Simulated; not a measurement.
# Ir3Ru2: properties of a relaxed candidate, part 2 of 3

Aim: for this structure of Ir3Ru2, compute bands, density of states and charges, tighten the relaxation and test it by its phonons.

DFT PBE, scalar-relativistic, plane waves, PAW.

## (4) Relaxing to 0.001 eV/Å, on the response runs' mesh and smearing

The input, input.yaml:

```yaml
crystal:
  lattice:
    - [2.7389021067, 0.0, 0.0]
    - [-1.3694510534, 2.3719588029, 0.0]
    - [0.0, 0.0, 21.8917327343]
  atoms:
    - { symbol: Ru, position: [0.3333333333, 0.6666666667, 0.5] }
    - { symbol: Ru, position: [0.6666666667, 0.3333333333, 0.0] }
    - { symbol: Ru, position: [0.6666666667, 0.3333333333, 0.1991682562] }
    - { symbol: Ru, position: [0.6666666667, 0.3333333333, 0.8008317438] }
    - { symbol: Ir, position: [0.3333333333, 0.6666666667, 0.0994587709] }
    - { symbol: Ir, position: [0.3333333333, 0.6666666667, 0.2977783966] }
    - { symbol: Ir, position: [0.3333333333, 0.6666666667, 0.7022216034] }
    - { symbol: Ir, position: [0.3333333333, 0.6666666667, 0.9005412291] }
    - { symbol: Ir, position: [0.6666666667, 0.3333333333, 0.4013329537] }
    - { symbol: Ir, position: [0.6666666667, 0.3333333333, 0.5986670463] }
basis:
  ecutwfc: 420
kpoints:
  mp_grid: { grid: [18, 18, 2] }
hamiltonian:
  xc: pbe
scf:
  occupations: { method: fermi_dirac, width: 0.15 }
output:
  forces: true
  stress: true
  eigenvalues: true
relax:
  adjacent_minimum: "off"
  f_tol: 0.001
  max_steps: 60
  cell: { stress_tol: 0.01 }
```

Launch:

```console
dft run input.yaml --threads 4 --pin off --max-ram 8192MiB --backend cpu --events-out ev --progress --plain --runs-dir out
```

The log of the run:

```text
Warning: RAYON_NUM_THREADS=4 ignored (pool sized by the plan → 4); use --threads N
band count auto-derived: 101 (N_el = 166.0; filled up to band 83; 100 by the electrons, moments and atoms)
[... 9 set-up lines as earlier in the session ...]
Crystal: 10 atoms, lattice volume = 142.221 Å³
Basis set: ecut = 420 eV, 2791 PW (Γ), exchange–correlation on 40×40×300 points (8 copies of the dense FFT grid, shifted against one another)
Bands: 101, of which v1, the nominal top of the filled ones, is band 83 counted from 1 (82 counted from 0)
[... 2 set-up lines as earlier in the session ...]
k-points: 74 of 648 (time reversal used)
[... 8 set-up lines as earlier in the session ...]
SCF iter   1: F=—  HF=-95127.146656 eV  |F-HF|=—  |Δ(HF+E_count)|=         —  Δρ=8.50e-3  dr2=6.88e-1  ethr=1.77e-3  ⟨swp⟩=4.9  Hψ=23202  notcnv=0  defer=15
preconditioner: auto → Kerker (q_TF=auto, 2.800 Å⁻¹)  [metal: Δε(μ)=0.000 eV  Ē_g=6.325 eV  σ=0.150 eV  W_gap=0.00  n_scr=60 (ndim 8)  ℏωp=28.9 eV  f_vac=0.000  D(μ)=10.22/eV (n_scr^D=126)]
SCF iter   2: F=—  HF=-95127.162309 eV  |F-HF|=—  |Δ(HF+E_count)|=   1.57e-2  Δρ=4.90e-3  dr2=2.59e-1  ethr=4.14e-4  ⟨swp⟩=1.0  Hψ=8658  notcnv=0  defer=15
SCF iter   3: F=—  HF=-95127.167663 eV  |F-HF|=—  |Δ(HF+E_count)|=   5.35e-3  Δρ=5.14e-4  dr2=7.13e-3  ethr=1.56e-4  ⟨swp⟩=1.0  Hψ=7428  notcnv=0  defer=15
SCF iter   4: F=—  HF=-95127.167555 eV  |F-HF|=—  |Δ(HF+E_count)|=   1.09e-4  Δρ=1.92e-4  dr2=1.46e-3  ethr=4.30e-6  ⟨swp⟩=1.0  Hψ=7428  notcnv=0  defer=15
SCF iter   5: F=—  HF=-95127.167546 eV  |F-HF|=—  |Δ(HF+E_count)|=   9.01e-6  Δρ=9.01e-5  dr2=5.74e-5  ethr=8.82e-7  ⟨swp⟩=1.0  Hψ=7428  notcnv=0  defer=15
SCF iter   6: F=—  HF=-95127.167575 eV  |F-HF|=—  |Δ(HF+E_count)|=   2.91e-5  Δρ=2.07e-5  dr2=3.78e-6  ethr=3.46e-8  ⟨swp⟩=2.0  Hψ=7775  notcnv=0  defer=15
SCF iter   7: F=—  HF=-95127.167575 eV  |F-HF|=—  |Δ(HF+E_count)|=   2.19e-8  Δρ=4.72e-6  dr2=1.55e-7  ethr=2.28e-9  ⟨swp⟩=1.4  Hψ=7466  notcnv=0  defer=15
SCF iter   8: F=-95127.167575 eV  HF=-95127.167575 eV  |F-HF|=8.06e-9  |Δ(HF+E_count)|=   6.69e-9  Δρ=1.19e-6  dr2=9.19e-9  ethr=6.02e-11  ⟨swp⟩=5.2  Hψ=20835  notcnv=0
SCF 1 converged in 8 iterations: F = -95127.167575 eV  dr2 = 9.19e-9
relax step   1: F+E_penalty+E_count = -95127.16757468 eV  Δ(F+E_penalty+E_count) = +0.000e0 eV  max|allowed force component| = 1.463e-2 eV/Å  Δτ_max = 0.0000 Å  P = +0.663 GPa  Ω = 142.221 Å³  (8 SCF iters, dr2 threshold 1.00e-7 eV, accepted)
Crystal: 10 atoms, lattice volume = 143.029 Å³
Basis set: ecut = 420 eV, 2803 PW (Γ), exchange–correlation on 40×40×300 points (8 copies of the dense FFT grid, shifted against one another)
Initial density: handed on by an earlier stage of this run
Initial wavefunctions: those handed on with the density
iter 1 solved again at ethr=1.77e-7 eV; its pass at ethr=3.10e-3 eV (dr2=2.95e-4 eV) is discarded
SCF iter   1: F=—  HF=-95127.165841 eV  |F-HF|=—  |Δ(HF+E_count)|=         —  Δρ=4.62e-4  dr2=3.06e-4  ethr=1.77e-7  ⟨swp⟩=3.2  Hψ=32288  notcnv=0
preconditioner: auto → Kerker (q_TF=auto, 2.797 Å⁻¹)  [metal: Δε(μ)=0.005 eV  Ē_g=6.274 eV  σ=0.150 eV  W_gap=0.01  n_scr=60 (ndim 8)  ℏωp=28.8 eV  f_vac=0.000  D(μ)=10.32/eV (n_scr^D=126)]
SCF iter   2: F=—  HF=-95127.165834 eV  |F-HF|=—  |Δ(HF+E_count)|=   6.72e-6  Δρ=2.65e-4  dr2=1.12e-4  ethr=1.77e-7  ⟨swp⟩=1.0  Hψ=7474  notcnv=0
SCF iter   3: F=—  HF=-95127.165822 eV  |F-HF|=—  |Δ(HF+E_count)|=   1.16e-5  Δρ=3.54e-5  dr2=7.22e-6  ethr=6.75e-8  ⟨swp⟩=2.6  Hψ=10733  notcnv=0
iter 4 did not close the SCF: its close was put off for the readings that it lacked (scf_convergence_deferred on its scf_iter line)
SCF iter   4: F=-95127.165821 eV  HF=-95127.165822 eV  |F-HF|=8.58e-7  |Δ(HF+E_count)|=   1.59e-7  Δρ=7.12e-6  dr2=8.90e-7  ethr=4.35e-9  ⟨swp⟩=1.0  Hψ=7474  notcnv=0
iter 5 did not close the SCF: its close was put off for the readings that it lacked (scf_convergence_deferred on its scf_iter line)
SCF iter   5: F=-95127.165822 eV  HF=-95127.165822 eV  |F-HF|=4.26e-8  |Δ(HF+E_count)|=   1.55e-8  Δρ=2.61e-6  dr2=4.68e-8  ethr=5.36e-10  ⟨swp⟩=1.0  Hψ=7474  notcnv=0
SCF iter   6: F=-95127.165822 eV  HF=-95127.165822 eV  |F-HF|=5.02e-9  |Δ(HF+E_count)|=   1.18e-9  Δρ=9.37e-7  dr2=5.47e-9  ethr=2.82e-11  ⟨swp⟩=1.9  Hψ=17817  notcnv=0
SCF 2 converged in 6 iterations: F = -95127.165822 eV  dr2 = 5.47e-9
relax step   2: F+E_penalty+E_count = -95127.16582218 eV  Δ(F+E_penalty+E_count) = +1.752e-3 eV  max|allowed force component| = 1.704e-2 eV/Å  Δτ_max = 0.0034 Å  P = -1.176 GPa  Ω = 143.029 Å³  energy of the carried Pulay correction = -3.898e-4 eV  (6 SCF iters, dr2 threshold 1.00e-6 eV, rejected (line search))
Crystal: 10 atoms, lattice volume = 142.513 Å³
iter 1 solved again at ethr=7.56e-8 eV; its pass at ethr=3.10e-3 eV (dr2=1.25e-4 eV) is discarded
SCF iter   1: F=—  HF=-95127.168097 eV  |F-HF|=—  |Δ(HF+E_count)|=         —  Δρ=2.92e-4  dr2=1.27e-4  ethr=7.56e-8  ⟨swp⟩=2.8  Hψ=30018  notcnv=0
preconditioner: auto → Kerker (q_TF=auto, 2.799 Å⁻¹)  [metal: Δε(μ)=0.009 eV  Ē_g=6.305 eV  σ=0.150 eV  W_gap=0.02  n_scr=60 (ndim 8)  ℏωp=28.8 eV  f_vac=0.000  D(μ)=10.26/eV (n_scr^D=126)]
SCF iter   2: F=—  HF=-95127.168083 eV  |F-HF|=—  |Δ(HF+E_count)|=   1.48e-5  Δρ=1.67e-4  dr2=4.64e-5  ethr=7.56e-8  ⟨swp⟩=1.0  Hψ=7474  notcnv=0
SCF iter   3: F=—  HF=-95127.168108 eV  |F-HF|=—  |Δ(HF+E_count)|=   2.53e-5  Δρ=2.22e-5  dr2=3.03e-6  ethr=2.80e-8  ⟨swp⟩=2.5  Hψ=10666  notcnv=0
SCF iter   4: F=—  HF=-95127.168119 eV  |F-HF|=—  |Δ(HF+E_count)|=   1.08e-5  Δρ=4.95e-6  dr2=4.10e-7  ethr=1.83e-9  ⟨swp⟩=1.0  Hψ=7474  notcnv=0
SCF iter   5: F=—  HF=-95127.168119 eV  |F-HF|=—  |Δ(HF+E_count)|=   7.33e-9  Δρ=1.84e-6  dr2=2.02e-8  ethr=2.47e-10  ⟨swp⟩=1.0  Hψ=7474  notcnv=0
SCF iter   6: F=—  HF=-95127.168119 eV  |F-HF|=—  |Δ(HF+E_count)|=  8.73e-10  Δρ=6.63e-7  dr2=2.54e-9  ethr=1.21e-11  ⟨swp⟩=1.5  Hψ=8981  notcnv=0
SCF iter   7: F=—  HF=-95127.168119 eV  |F-HF|=—  |Δ(HF+E_count)|=  1.02e-10  Δρ=1.92e-7  dr2=5.77e-11  ethr=1.53e-12  ⟨swp⟩=1.4  Hψ=7755  notcnv=0
SCF iter   8: F=—  HF=-95127.168119 eV  |F-HF|=—  |Δ(HF+E_count)|=    0.00e0  Δρ=3.81e-8  dr2=5.86e-12  ethr=1.00e-12  ⟨swp⟩=1.0  Hψ=7474  notcnv=0
SCF iter   9: F=-95127.168119 eV  HF=-95127.168119 eV  |F-HF|=5.82e-11  |Δ(HF+E_count)|=  1.46e-11  Δρ=1.04e-8  dr2=4.20e-13  ethr=1.00e-12  ⟨swp⟩=4.3  Hψ=26222  notcnv=0
SCF 3 converged in 9 iterations: F = -95127.168119 eV  dr2 = 4.20e-13
relax step   3: F+E_penalty+E_count = -95127.16811875 eV  Δ(F+E_penalty+E_count) = -5.441e-4 eV  max|allowed force component| = 2.417e-3 eV/Å  Δτ_max = 0.0012 Å  P = -0.009 GPa  Ω = 142.513 Å³  energy of the carried Pulay correction = -1.411e-4 eV  (9 SCF iters, accepted)
[... 15 lines left out ...]
relax step   4: F+E_penalty+E_count = -95127.16812125 eV  Δ(F+E_penalty+E_count) = -2.500e-6 eV  max|allowed force component| = 1.199e-3 eV/Å  Δτ_max = 0.0001 Å  P = -0.001 GPa  Ω = 142.510 Å³  energy of the carried Pulay correction = -1.395e-4 eV  (8 SCF iters, dr2 threshold 6.09e-10 eV, accepted)
[... 17 lines left out ...]
relax step   5: F+E_penalty+E_count = -95127.16812167 eV  Δ(F+E_penalty+E_count) = -4.191e-7 eV  max|allowed force component| = 1.923e-4 eV/Å  Δτ_max = 0.0001 Å  P = -0.001 GPa  Ω = 142.509 Å³  energy of the carried Pulay correction = -1.393e-4 eV  (9 SCF iters, accepted)
Initial wavefunctions: pseudopotential atomic-orbital guess (no wavefunctions were taken with the density)
iter 1 solved again at ethr=3.86e-8 eV; its pass at ethr=3.10e-3 eV (dr2=6.41e-5 eV) is discarded
SCF iter   1: F=—  HF=-95127.168216 eV  |F-HF|=—  |Δ(HF+E_count)|=         —  Δρ=6.24e-6  dr2=1.09e-8  ethr=3.86e-8  ⟨swp⟩=3.2  Hψ=43915  notcnv=0
SCF iter   2: F=—  HF=-95127.168252 eV  |F-HF|=—  |Δ(HF+E_count)|=   3.60e-5  Δρ=3.46e-6  dr2=2.79e-9  ethr=6.55e-12  ⟨swp⟩=3.0  Hψ=18745  notcnv=0
SCF iter   3: F=—  HF=-95127.168252 eV  |F-HF|=—  |Δ(HF+E_count)|=  1.46e-10  Δρ=6.58e-7  dr2=9.35e-11  ethr=1.68e-12  ⟨swp⟩=3.0  Hψ=13658  notcnv=0
iter 4 did not close the SCF: its close was put off for the readings that it lacked (scf_convergence_deferred on its scf_iter line)
SCF iter   4: F=-95127.168252 eV  HF=-95127.168252 eV  |F-HF|=0.00e0  |Δ(HF+E_count)|=  5.82e-11  Δρ=6.96e-8  dr2=2.72e-12  ethr=1.00e-12  ⟨swp⟩=1.0  Hψ=7474  notcnv=0
iter 5 did not close the SCF: its close was put off for the readings that it lacked (scf_convergence_deferred on its scf_iter line)
SCF iter   5: F=-95127.168252 eV  HF=-95127.168252 eV  |F-HF|=2.91e-11  |Δ(HF+E_count)|=    0.00e0  Δρ=1.74e-8  dr2=2.95e-13  ethr=1.00e-12  ⟨swp⟩=1.0  Hψ=7474  notcnv=0
iter 6 did not close the SCF: its close was put off for the readings that it lacked (scf_convergence_deferred on its scf_iter line)
SCF iter   6: F=-95127.168252 eV  HF=-95127.168252 eV  |F-HF|=1.46e-11  |Δ(HF+E_count)|=  1.46e-11  Δρ=2.78e-9  dr2=1.53e-14  ethr=1.00e-12  ⟨swp⟩=1.0  Hψ=7474  notcnv=0
iter 7 did not close the SCF: its close was put off for the readings that it lacked (scf_convergence_deferred on its scf_iter line)
SCF iter   7: F=-95127.168252 eV  HF=-95127.168252 eV  |F-HF|=0.00e0  |Δ(HF+E_count)|=  2.91e-11  Δρ=1.49e-9  dr2=5.08e-15  ethr=1.00e-12  ⟨swp⟩=1.0  Hψ=7474  notcnv=0
SCF iter   8: F=-95127.168252 eV  HF=-95127.168252 eV  |F-HF|=1.46e-11  |Δ(HF+E_count)|=    0.00e0  Δρ=7.49e-10  dr2=8.63e-16  ethr=1.00e-12  ⟨swp⟩=2.0  Hψ=16430  notcnv=0
SCF 6 converged in 8 iterations: F = -95127.168252 eV  dr2 = 8.63e-16
relax step   6: F+E_penalty+E_count = -95127.16825249 eV  Δ(F+E_penalty+E_count) = -1.308e-4 eV  max|allowed force component| = 1.948e-4 eV/Å  Δτ_max = 0.0000 Å  P = -0.002 GPa  Ω = 142.509 Å³  stress off target by 3.29e-3 GPa  SCF on the basis re-selected at this cell (its energy is not comparable with the rows above)  (8 SCF iters)
basis re-selected at this cell: Δ(F+E_penalty+E_count) = -1.308e-4 eV, ΔP = -0.002 GPa vs the last step (what re-selecting the basis moved, of the pressure what is left beyond the Pulay correction that the steps carried, after the strain that the cell walked since its last selection, with what the two solves' SCF thresholds leave and, on support functions, any second-order correction that the steps lacked; it is no measure of the basis error at this ecutwfc). This SCF's stress stands 3.29e-3 GPa from its target on what of the cell is left free (relax.cell.stress_tol is 1.00e-2 GPa) and its largest allowed force component is 1.95e-4 eV/Å (relax.f_tol is 1.00e-3 eV/Å): within both
SCF converged after 8 iterations
Free energy (F): -95127.168252 eV
Harris-Foulkes:  -95127.168252 eV  (|F-HF|=1.46e-11)
Internal energy: -95126.402742 eV  (E = F + TS)
E sigma→0 (E₀):  -95126.785497 eV
Entropy (-TS):   -0.765511 eV (-76.551 meV/atom)
Fermi energy:    24.330140 eV
--- Per-component energies (eV) ---
  E_band       = -813.001026
  E_kinetic    = 5787.293454
  E_local      = -11685.405200  (includes V_loc(G=0)·N_el)
  E_nonlocal   = 1808.091368
  E_hartree    = 4154.477698
  E_xc         = -2368.252693
  E_vxc        = -2755.184083  (∫ρ·V_xc dr)
  E_paw        = -69182.667734  (= ΣΔE_a)
  E_vpaw       = -2276.751639  (= ΣTr[D̂ρ^β])
  E_aug_tail   = -0.000320  (compensation charges beyond the density's cutoff)
  E_ewald      = -23639.939314
  E_smearing   = -0.765511  (= −TS)
  E_closure    = 0.000000  (closes the sum)
  Σ components = -95127.168252   (vs F -95127.168252, Δ=0.00e0)
--- Forces (eV/Å), atoms counted from 1 ---
  atom   1  Ru     0.00000000     0.00000000     0.00000000
  atom   2  Ru    -0.00000000    -0.00000000    -0.00000000
  atom   3  Ru    -0.00000000    -0.00000000     0.00014508
  atom   4  Ru    -0.00000000    -0.00000000    -0.00014508
  atom   5  Ir     0.00000000     0.00000000    -0.00001161
  atom   6  Ir     0.00000000     0.00000000    -0.00019478
  atom   7  Ir     0.00000000     0.00000000     0.00019478
  atom   8  Ir     0.00000000     0.00000000     0.00001161
  atom   9  Ir    -0.00000000    -0.00000000     0.00016498
  atom  10  Ir    -0.00000000    -0.00000000    -0.00016498
  max |Σ_I F_I| component: 1.83e-17 eV/Å
--- Stress (GPa, compression-positive) ---
       -0.003287      -0.000000      -0.000000
       -0.000000      -0.003287       0.000000
       -0.000000       0.000000      -0.000150
  P = ⅓ Tr σ = -0.0022 GPa (-0.022 kbar)
--- Band table (eV; the first three rows and the last of 74) ---
  k-point 0: bands = ["-68.5358", "-68.5358", "-68.5000", "-68.5000", "-68.4745", "-68.4745", "-48.9450", "-48.8927", "-48.8927", "-48.8476", "-25.5619", "-25.5551", "-25.4458", "-25.4333", "-25.2345", "-25.2271", "-25.1241", "-25.1241", "-25.1238", "-25.1238", "-25.1007", "-25.1007", "-25.1005", "-25.1005", "-25.0558", "-25.0558", "-25.0556", "-25.0556", "-18.9980", "-18.9499", "-18.9448", "-18.8927", "-18.5400", "-18.5400", "-18.4895", "-18.4895", "-18.4895", "-18.4895", "-18.4469", "-18.4469", "14.1196", "14.4210", "14.7585", "15.4113", "15.9266", "16.2840", "17.4641", "17.6257", "17.6593", "17.9265", "20.1433", "20.5179", "20.5187", "20.5187", "20.6172", "20.6172", "20.6476", "20.6476", "20.7965", "20.7965", "20.8081", "20.8081", "20.8340", "20.8365", "20.8365", "20.9976", "21.1948", "21.2062", "21.3859", "21.3859", "21.3987", "21.6208", "21.6208", "21.6315", "21.6315", "21.9024", "21.9024", "22.2757", "22.2757", "22.8218", "22.8218", "22.8423", "22.8423", "22.9984", "23.0318", "23.7642", "23.7642", "23.7791", "23.7791", "24.3768", "24.4442", "24.4442", "24.6885", "24.6885", "24.8825", "24.8825", "24.9168", "24.9168", "24.9737", "24.9737", "32.4593"]
  k-point 1: bands = ["-68.5358", "-68.5358", "-68.5000", "-68.5000", "-68.4745", "-68.4745", "-48.9450", "-48.8927", "-48.8927", "-48.8476", "-25.5618", "-25.5551", "-25.4458", "-25.4333", "-25.2344", "-25.2271", "-25.1241", "-25.1241", "-25.1238", "-25.1238", "-25.1006", "-25.1006", "-25.1005", "-25.1005", "-25.0558", "-25.0558", "-25.0556", "-25.0556", "-18.9980", "-18.9499", "-18.9448", "-18.8927", "-18.5400", "-18.5400", "-18.4895", "-18.4895", "-18.4895", "-18.4895", "-18.4469", "-18.4469", "14.1412", "14.3518", "14.8694", "15.2964", "16.0150", "16.2481", "17.5019", "17.5262", "17.7553", "17.8922", "20.2112", "20.3277", "20.5281", "20.5281", "20.5768", "20.5768", "20.7107", "20.7107", "20.7532", "20.7532", "20.8006", "20.8006", "20.8544", "20.8544", "20.9589", "20.9933", "21.0577", "21.2274", "21.3973", "21.3973", "21.5645", "21.5645", "21.6831", "21.6831", "21.8807", "21.8807", "21.9807", "22.0102", "22.4475", "22.4475", "22.4556", "22.4556", "23.2800", "23.2800", "23.3106", "23.3106", "23.8700", "24.0557", "24.1611", "24.1611", "24.2363", "24.2363", "24.7678", "24.7678", "24.8604", "24.8604", "24.9111", "24.9111", "24.9741", "24.9741", "32.8279"]
  k-point 2: bands = ["-68.5347", "-68.5347", "-68.4987", "-68.4986", "-68.4736", "-68.4736", "-48.9423", "-48.8900", "-48.8900", "-48.8450", "-25.5577", "-25.5512", "-25.4432", "-25.4311", "-25.2367", "-25.2295", "-25.1409", "-25.1408", "-25.1281", "-25.1279", "-25.1150", "-25.1148", "-25.1053", "-25.1051", "-25.0722", "-25.0722", "-25.0592", "-25.0591", "-18.9955", "-18.9470", "-18.9422", "-18.8905", "-18.5600", "-18.5448", "-18.5095", "-18.5095", "-18.4942", "-18.4942", "-18.4669", "-18.4516", "14.2382", "14.5364", "14.8753", "15.5260", "16.0406", "16.4028", "17.5502", "17.7156", "17.7506", "18.0236", "20.0990", "20.3920", "20.4356", "20.4684", "20.5067", "20.6021", "20.6365", "20.6471", "20.7027", "20.7313", "20.7336", "20.8755", "20.8921", "20.9037", "20.9205", "20.9489", "21.1371", "21.1959", "21.3180", "21.4494", "21.5234", "21.5458", "21.6595", "21.6841", "21.7011", "21.8326", "21.9740", "22.1473", "22.2043", "22.6663", "22.6810", "22.7829", "22.8109", "22.8623", "22.8952", "23.5500", "23.7457", "23.7550", "23.7996", "23.8285", "24.4455", "24.5834", "24.6863", "24.7935", "24.9163", "24.9431", "25.0105", "25.3302", "25.3423", "25.9206", "32.4466"]
  k-point 73: bands = ["-68.4928", "-68.4928", "-68.4445", "-68.4444", "-68.4440", "-68.4440", "-48.8438", "-48.7915", "-48.7915", "-48.7464", "-25.5125", "-25.5089", "-25.5065", "-25.5056", "-25.5048", "-25.5046", "-25.5043", "-25.5038", "-25.5032", "-25.5026", "-25.4115", "-25.4109", "-25.3523", "-25.3482", "-25.2684", "-25.2652", "-25.2645", "-25.2643", "-18.9915", "-18.9913", "-18.9419", "-18.9412", "-18.9412", "-18.9411", "-18.9041", "-18.8986", "-18.8982", "-18.8507", "-18.8501", "-18.8018", "18.1044", "18.1941", "18.6405", "18.6552", "18.6787", "18.7587", "18.7606", "18.7948", "18.8869", "18.9665", "19.0099", "19.0607", "19.0636", "19.2512", "19.3968", "19.4355", "19.6993", "19.7195", "19.8155", "19.8273", "20.4097", "20.4279", "20.4436", "20.4454", "20.7098", "20.8096", "20.8234", "20.8915", "21.2451", "21.3546", "21.9551", "22.1246", "22.5291", "22.6340", "22.6533", "22.7023", "23.4006", "23.5878", "24.6232", "24.6326", "24.6623", "24.6807", "24.7675", "24.8046", "24.8327", "24.8630", "24.8921", "24.9866", "24.9866", "25.0782", "29.0336", "29.1982", "29.3403", "29.9802", "30.0607", "30.5941", "30.7854", "30.8495", "31.0029", "31.2219", "31.7238"]
--- Relaxed structure (5 steps of the walk, 4 accepted, 1 SCFs on fresh bases) ---
  F+E_penalty+E_count = -95127.16825249 eV   max|allowed force component| = 1.948e-4 eV/Å   (the final SCF, on the basis selected at the relaxed cell)
  cell:  # Å, volume = 142.5093 Å³
    - [2.7414455814207606, 2.8894324673191253e-11, -5.560897306297993e-20]
    - [-1.3707227907354036, 2.374161516588533, 2.780448653199965e-20]
    - [-4.444761910039632e-19, 2.0462484535028897e-32, 21.895423944199806]
  atoms:
    - { symbol: Ru, position: [0.33333333333333326, 0.6666666666666666, 0.49999999999999994] }
    - { symbol: Ru, position: [0.6666666666666666, 0.33333333333333326, 2.7858175020910277e-22] }
    - { symbol: Ru, position: [0.6666666666666666, 0.33333333333333326, 0.1991165275391432] }
    - { symbol: Ru, position: [0.6666666666666666, 0.33333333333333326, 0.8008834724608567] }
    - { symbol: Ir, position: [0.33333333333333326, 0.6666666666666666, 0.09947839981314081] }
    - { symbol: Ir, position: [0.33333333333333326, 0.6666666666666666, 0.2977298051688521] }
    - { symbol: Ir, position: [0.33333333333333326, 0.6666666666666666, 0.7022701948311477] }
    - { symbol: Ir, position: [0.33333333333333326, 0.6666666666666666, 0.9005216001868591] }
    - { symbol: Ir, position: [0.6666666666666666, 0.33333333333333326, 0.4013032998857959] }
    - { symbol: Ir, position: [0.6666666666666666, 0.33333333333333326, 0.5986967001142041] }
```

Wall time 4.6 min (4 threads of Intel Xeon at 2.50GHz (Skylake/Cascade Lake), shared host); peak memory 1.1 GiB.

Relaxation path:

| step | energy from step 1 (eV/cell) | largest force component (eV/Å) | pressure (GPa) | volume (Å³) |
| --- | --- | --- | --- | --- |
| 1 | 0.0000 | 0.0146 | 0.66 | 142.22 |
| 2 | 0.0018 | 0.0170 | -1.18 | 143.03 |
| 3 | -0.0005 | 0.0024 | -0.01 | 142.51 |
| 4 | -0.0005 | 0.0012 | 0.00 | 142.51 |
| 5 | -0.0005 | 0.0002 | 0.00 | 142.51 |
| 6 | -0.0007 | 0.0002 | 0.00 | 142.51 |

Step 1 is the start. Step 6 repeats the geometry before it on a plane-wave basis chosen anew for that cell, so its energy need not be comparable with the rows above. Step 2 was tried and not accepted.

|  | before | after | change |
| --- | --- | --- | --- |
| a (Å) | 2.739 | 2.741 | +0.1 % |
| b (Å) | 2.739 | 2.741 | +0.1 % |
| c (Å) | 21.892 | 21.895 | 0.0 % |
| volume (Å³/atom) | 14.22 | 14.25 | +0.2 % |
| shortest distance (Å) | 2.676 | 2.677 | 0.0 % |
| space group (0.01 Å) | P-6m2 | P-6m2 | same |

Forces and stress were held to the start's 12 operations: a distortion of lower symmetry was not tested.

(Continued in part 3 of 3.)
